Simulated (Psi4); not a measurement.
**CrF2 (SMILES [F][Cr][F]): UB3LYP/6-31G(d) (spherical functions)**

Aim: the vertical ionisation energy of CrF2 at UB3LYP/6-31G* (spherical functions), from 2 runs. 

Program for the calculation: Psi4 1.11.

## Step 1: Starting point

CrF2 has 3 atoms, charge 0, and is taken as a quintet. SMILES: `[F][Cr][F]`. The shape comes from GFN2-xTB, which is rough for such elements, and wasn't checked as a minimum.

Bond lengths: Cr1–F2 1.710 Å, Cr1–F3 1.710 Å. Angles: F2–Cr1–F3 179.9°.

## Step 2: A single-point energy at UB3LYP/6-31G(d) (spherical functions)

Contents of crf2.json:

```json
{
 "schema_name": "qcschema_input",
 "schema_version": 1,
 "molecule": {
  "schema_name": "qcschema_molecule",
  "schema_version": 2,
  "symbols": ["Cr", "F", "F"],
  "geometry": [-0.00179524, -0.00103935, -3.779e-05, -0.02925296, -0.03679297, 3.23162065, 0.0310482, 0.03781342, -3.23156395],
  "molecular_charge": 0,
  "molecular_multiplicity": 5,
  "fix_symmetry": "c1"
 },
 "driver": "energy",
 "model": {
  "method": "b3lyp",
  "basis": "6-31G*"
 },
 "keywords": {
  "reference": "uks",
  "puream": true,
  "e_convergence": 1e-09,
  "d_convergence": 1e-08,
  "scf_type": "pk",
  "dft_radial_points": 99,
  "dft_spherical_points": 590,
  "maxiter": 200
 }
}
```

On the command line:

```
$ psi4 --qcschema crf2.json -n 1 --memory 1600MB
```

stdout:

```text
[...]
  Running in c1 symmetry.
[...]
  Nuclear repulsion =  146.196586797895947
[...]
  Multiplicity = 5
[...]
  Nalpha       = 23
  Nbeta        = 19
[...]
    Number of basis functions: 62
[...]
   @UKS iter   1: -1243.39346357851264   -3.42253e-01   2.14740e-02 ADIIS/DIIS
[...]
   @UKS iter  13: -1244.10246971940796    9.09495e-13   1.83394e-09 DIIS
[...]
   @S^2 Observed:                6.004420406E+00
[...]
    Orbital Energies [Eh]
    ---------------------
    Alpha Occupied:
       1A   -215.625649     2A    -24.644561     3A    -24.594259
       4A    -24.594225     5A    -20.937579     6A    -20.928751
       7A    -20.928751     8A     -2.894824     9A     -1.852814
      10A     -1.851967    11A     -1.851967    12A     -1.081818
      13A     -1.059891    14A     -0.404737    15A     -0.377322
      16A     -0.377321    17A     -0.348729    18A     -0.348729
      19A     -0.337363    20A     -0.212244    21A     -0.212244
      22A     -0.172715    23A     -0.172715
    Alpha Virtual:
      24A     -0.109308    25A      0.009483    26A      0.009483
[...]
  @UKS Final Energy: -1244.10246971940796
   => Energetics <=
    Nuclear Repulsion Energy =            146.1965867978959466
    One-Electron Energy =               -2010.7371148424156218
    Two-Electron Energy =                 676.8178323428354588
    DFT Exchange-Correlation Energy =     -56.3797740177237117
    Empirical Dispersion Energy =           0.0000000000000000
    VV10 Nonlocal Energy =                  0.0000000000000000
    Total Energy =                      -1244.1024697194079636
[...]
 Multipole Moments:
 ------------------------------------------------------------------------------------
     Multipole            Electronic (a.u.)      Nuclear  (a.u.)        Total (a.u.)
 ------------------------------------------------------------------------------------
 L = 1.  Multiply by 2.5417464519 to convert [e a0] to [Debye]
 Dipole X            :          0.0042497           -0.0007947            0.0034550
 Dipole Y            :         -0.0001255            0.0000169           -0.0001086
 Dipole Z            :         -0.0000000           -0.0000000           -0.0000000
 Magnitude           :                                                    0.0034567
[...]
```

The result, in JSON:

```text
{
 "driver": "energy",
 "model": {
  "method": "b3lyp",
  "basis": "6-31G*"
 },
 "success": true,
 "return_result": -1244.102469719408,
 "properties": {
  "calcinfo_nbasis": 62,
  "calcinfo_nmo": 62,
  "calcinfo_nalpha": 23,
  "calcinfo_nbeta": 19,
  "calcinfo_natom": 3,
  "nuclear_repulsion_energy": 146.19658679789595,
  "return_energy": -1244.102469719408,
  "scf_one_electron_energy": -2010.7371148424156,
  "scf_two_electron_energy": 676.8178323428355,
  "scf_xc_energy": -56.37977401772371,
  "scf_dipole_moment": [0.00345501397094204, -0.0001085973782790628, -3.754387710175235e-12],
  "scf_total_energy": -1244.102469719408,
  "scf_iterations": 13
 }
}
```

It took 8.1 s on 1 thread of Intel Xeon Platinum 8488C (Sapphire Rapids), shared host; peak memory 0.5 GiB.

## Step 3: The quartet cation at the same level

Contents of input.dat:

```
memory 1.6 GB

molecule {
  1 4
  Cr    -0.00179524    -0.00103935    -0.00003779
  F     -0.02925296    -0.03679297     3.23162065
  F      0.03104820     0.03781342    -3.23156395
  units au
  symmetry c1
  no_reorient
  no_com
}

set {
  basis                6-31G*
  reference            uks
  puream               true
  e_convergence        1e-09
  d_convergence        1e-08
  scf_type             pk
  dft_radial_points    99
  dft_spherical_points 590
  maxiter              200
}

energy_value, wavefunction = energy("b3lyp", return_wfn=True)
oeprop(wavefunction, "WIBERG_LOWDIN_INDICES", "DIPOLE", "MAYER_INDICES")
print_variables()
```

On the command line:

```
$ psi4 -i input.dat -o output.dat -n 1
```

output.dat:

```text
[...]
  Running in c1 symmetry.
[...]
  Nuclear repulsion =  146.196586797895947
[...]
  Multiplicity = 4
[...]
  Nalpha       = 22
  Nbeta        = 19
[...]
    Number of basis functions: 62
[...]
   @UKS iter   1: -1243.44595531664891   -3.94748e-01   1.49954e-02 DIIS/ADIIS
[...]
   @UKS iter  15: -1243.78624387278433   -3.63798e-12   3.81513e-09 DIIS
[...]
   @S^2 Observed:                3.791895250E+00
[...]
    Orbital Energies [Eh]
    ---------------------
    Alpha Occupied:
       1A   -216.136670     2A    -25.152835     3A    -24.952953
       4A    -24.952920     5A    -21.448704     6A    -21.441482
       7A    -21.432660     8A     -3.345552     9A     -2.296675
      10A     -2.293724    11A     -2.292701    12A     -1.418284
      13A     -1.395002    14A     -0.756577    15A     -0.733982
      16A     -0.702988    17A     -0.675413    18A     -0.666866
      19A     -0.658883    20A     -0.637908    21A     -0.636770
      22A     -0.575181
    Alpha Virtual:
      23A     -0.456533    24A     -0.450302    25A     -0.232040
[...]
  @UKS Final Energy: -1243.78624387278433
   => Energetics <=
    Nuclear Repulsion Energy =            146.1965867978959466
    One-Electron Energy =               -1993.7377544719724938
    Two-Electron Energy =                 659.6310179185115885
    DFT Exchange-Correlation Energy =     -55.8760941172191679
    Empirical Dispersion Energy =           0.0000000000000000
    VV10 Nonlocal Energy =                  0.0000000000000000
    Total Energy =                      -1243.7862438727843255
[...]
 Multipole Moments:
 ------------------------------------------------------------------------------------
     Multipole            Electronic (a.u.)      Nuclear  (a.u.)        Total (a.u.)
 ------------------------------------------------------------------------------------
 L = 1.  Multiply by 2.5417464519 to convert [e a0] to [Debye]
 Dipole X            :          0.0230840           -0.0269286           -0.0038446
 Dipole Y            :          0.0135434           -0.0157603           -0.0022169
 Dipole Z            :          0.0002814           -0.0003967           -0.0001152
 Magnitude           :                                                    0.0044395
[...]
```

It took 8.7 s on 1 thread of Intel Xeon Platinum 8488C (Sapphire Rapids), shared host; peak memory 0.5 GiB.

## Step 4: What came out

At UB3LYP/6-31G* (spherical functions):

```
                                          quantity           value
                        quintet CrF2: total energy  -1244.10247 Eh
                       quintet CrF2: dipole moment          0.01 D
  quintet CrF2: HOMO energy (highest over α and β)        -4.70 eV
   quintet CrF2: LUMO energy (lowest over α and β)        -2.97 eV
                                quintet CrF2: ⟨S²⟩           6.004
                      quartet cation: total energy  -1243.78624 Eh
quartet cation: HOMO energy (highest over α and β)       -15.65 eV
 quartet cation: LUMO energy (lowest over α and β)       -12.42 eV
                              quartet cation: ⟨S²⟩           3.792
vertical ionisation energy (to the quartet cation)        8.605 eV
```

The vertical ionisation energy comes to 8.60 eV (830 kJ/mol).
